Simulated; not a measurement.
CH₆O₂Sn, SMILES [CH3][SnH]([OH])[OH], an atomisation energy

Computed with the DFT code, driven from Python.

The cells in order, each with its output:

**Cell 1**
```python
from collections import Counter

import dft as az
```

**Cell 2**
```python
BASIS = "def2-TZVP"
XC = "r2scan"
```

**Cell 3**
```python
def total_energy(molecule, charge=0, unpaired=0):
    calc = molecule.calculation().basis(gaussian=BASIS).functional(XC)
    if charge:
        calc = calc.charge(charge)
    if unpaired:
        calc = calc.spin("collinear", total=unpaired)
    return calc.run(threads=1).report["free_energy_ev"]

GEOMETRY = """
C    -1.11380    0.75500   -0.07380
Sn    0.49140   -0.56050   -0.03100
O     1.07920   -0.76460    1.82680
O     2.04570    0.17230   -1.14100
H    -1.50580    0.91050   -1.15080
H    -0.84540    1.80120    0.31160
H    -1.96250    0.40020    0.53880
H     0.03360   -2.09570   -0.66560
H     0.30170   -1.00630    2.38420
H     1.55910    0.33670   -1.99610
"""

molecule = az.Crystal.molecule()
for line in GEOMETRY.strip().splitlines():
    symbol, *xyz = line.split()
    molecule = molecule.atom(symbol, [float(v) for v in xyz])

unpaired = {"C": 2, "Sn": 2, "O": 2, "H": 1}
counts = Counter(site.symbol for site in molecule.cartesian_sites)
atom_energy = {s: total_energy(az.Crystal.molecule().atom(s, (0, 0, 0)), 0, unpaired[s]) for s in counts}
whole = total_energy(molecule, 0, 0)
for s, e in atom_energy.items():
    print(f"{s:2s} x{counts[s]}  {e:14.5f} eV")
print(f"CH6O2Sn: {whole:.5f} eV")
split = sum(counts[s] * e for s, e in atom_energy.items()) - whole
print(f"atomisation energy (no zero-point term): {23.060548 * split:.1f} kcal/mol, {split / sum(counts.values()):.3f} eV an atom")
```
Output:
```text
C  x1     -1029.48623 eV
Sn x1     -5832.23385 eV
O  x2     -2042.44896 eV
H  x6       -13.60370 eV
CH6O2Sn: -11062.61559 eV
atomisation energy (no zero-point term): 792.7 kcal/mol, 3.438 eV an atom
```

792.7 kcal/mol from the electronic energies, without the zero-point term.

Notes:
- Total energies depend on the basis set; only differences at equal settings carry meaning.
- The geometry is a force-field or estimated start, not a minimum of this method, and the basis set is short of its limit. All parts are taken at fixed geometry, without zero-point energy.
- def2 sets replace the cores of elements past krypton by effective core potentials.
- The spin-orbit lowering of heavy atoms is left out.
- Run time: 14 s on 1 thread of Arm Neoverse V1, with other jobs on the host, peak memory 0.28 GiB.

(Lines on the test bed's own set-up are left out of the output.)
